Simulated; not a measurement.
# C4H8N2O: the cost of one run

Program: an electronic-structure code. Level of theory: the levels named in each step. These are calculated values, not measurements.

### Step 1. The system as given

Bond lengths: C1–C2 1.482 Å, C2–N3 1.308 Å, N3–C4 1.361 Å, C4–C5 1.361 Å, C2–N6 1.358 Å, C5–N6 1.369 Å, C1–H8 1.090 Å, C1–H9 1.090 Å, C1–H10 1.086 Å, C4–H11 1.071 Å, C5–H12 1.070 Å, N6–H13 1.007 Å, O7–H14 0.976 Å, O7–H15 0.958 Å. Angles (14 of 20 angles, heavy atoms first): C1–C2–N3 126.0°, C1–C2–N6 123.4°, N3–C2–N6 110.6°, C2–N3–C4 106.6°, N3–C4–C5 109.9°, C4–C5–N6 105.6°, C2–N6–C5 107.4°, C2–C1–H8 110.5°, C2–C1–H9 110.4°, C2–C1–H10 109.1°, N3–C4–H11 120.8°, C5–C4–H11 129.3°, C4–C5–H12 131.9°, N6–C5–H12 122.5°.

As a file:

```xyz
15

C    -0.1529   -1.1076   -1.6087
C    -0.1895    0.0274   -0.6560
N     0.2028   -0.0032    0.5916
C     0.0017    1.2457    1.0938
C    -0.5254    2.0517    0.1314
N    -0.6443    1.2646   -0.9829
O     1.0224   -2.6186    1.2482
H    -1.1404   -1.2801   -2.0356
H     0.5432   -0.9002   -2.4215
H     0.1721   -2.0016   -1.0850
H     0.2498    1.4754    2.1099
H    -0.8154    3.0814    0.1419
H    -1.0023    1.5539   -1.8780
H     0.7400   -1.6979    1.0891
H     1.4791   -2.6136    2.0907
```

### Step 2. A rough first relaxation, PBE-D4/def2-SVP

This run stands in another session on the same molecule. It ended at:

```xyz
15

C    -0.1150   -1.1838   -1.4673
C    -0.1828    0.0145   -0.5805
N     0.1142    0.0303    0.7181
C    -0.0833    1.3209    1.1540
C    -0.5074    2.1167    0.1051
N    -0.5629    1.2693   -0.9866
O     0.8015   -2.6471    1.2537
H    -1.1010   -1.4223   -1.9183
H     0.6124   -1.0486   -2.2953
H     0.2034   -2.0358   -0.8319
H     0.0880    1.6116    2.1972
H    -0.7674    3.1778    0.0378
H    -0.8484    1.5287   -1.9312
H     0.5310   -1.6884    1.2855
H     1.7587   -2.5665    1.0885
```

### Step 3. Relaxation, HF/STO-3G

input.yaml reads:

```yaml
crystal:
  periodic: [false, false, false]
  atoms:
    - { symbol: C, position_ang: [-0.11503577, -1.18384435, -1.46728248] }
    - { symbol: C, position_ang: [-0.18276962, 0.01453357, -0.58051961] }
    - { symbol: "N", position_ang: [0.11415013, 0.03027353, 0.71813315] }
    - { symbol: C, position_ang: [-0.08334716, 1.32093022, 1.15395255] }
    - { symbol: C, position_ang: [-0.50740473, 2.11669982, 0.10505716] }
    - { symbol: "N", position_ang: [-0.56288513, 1.26934173, -0.98657926] }
    - { symbol: O, position_ang: [0.80148901, -2.64709811, 1.25367582] }
    - { symbol: H, position_ang: [-1.10101096, -1.42232164, -1.91832218] }
    - { symbol: H, position_ang: [0.61237961, -1.04857854, -2.2952585] }
    - { symbol: H, position_ang: [0.20342199, -2.03578061, -0.83189285] }
    - { symbol: H, position_ang: [0.08803487, 1.61157912, 2.19720119] }
    - { symbol: H, position_ang: [-0.76736453, 3.17779124, 0.03779843] }
    - { symbol: H, position_ang: [-0.84842934, 1.52869022, -1.93116493] }
    - { symbol: H, position_ang: [0.53096982, -1.68841457, 1.2855423] }
    - { symbol: H, position_ang: [1.75873182, -2.56646162, 1.08845922] }
basis:
  gaussian: { orbitals: STO-3G }
hamiltonian:
  xc: hf
relax:
  f_tol: 0.004
  max_steps: 150
```

The run is started by

```bash
$ dft run input.yaml --threads 4 --pin off --max-ram 10240MiB --backend cpu --events-out ev --progress --plain --runs-dir out
```

**Question.** How long does this run take on 4 threads of Intel Xeon Platinum 8259CL at 2.50GHz (Skylake/Cascade Lake), shared host, and how much memory does it need?

About 23 s, with a peak of 0.13 GiB.
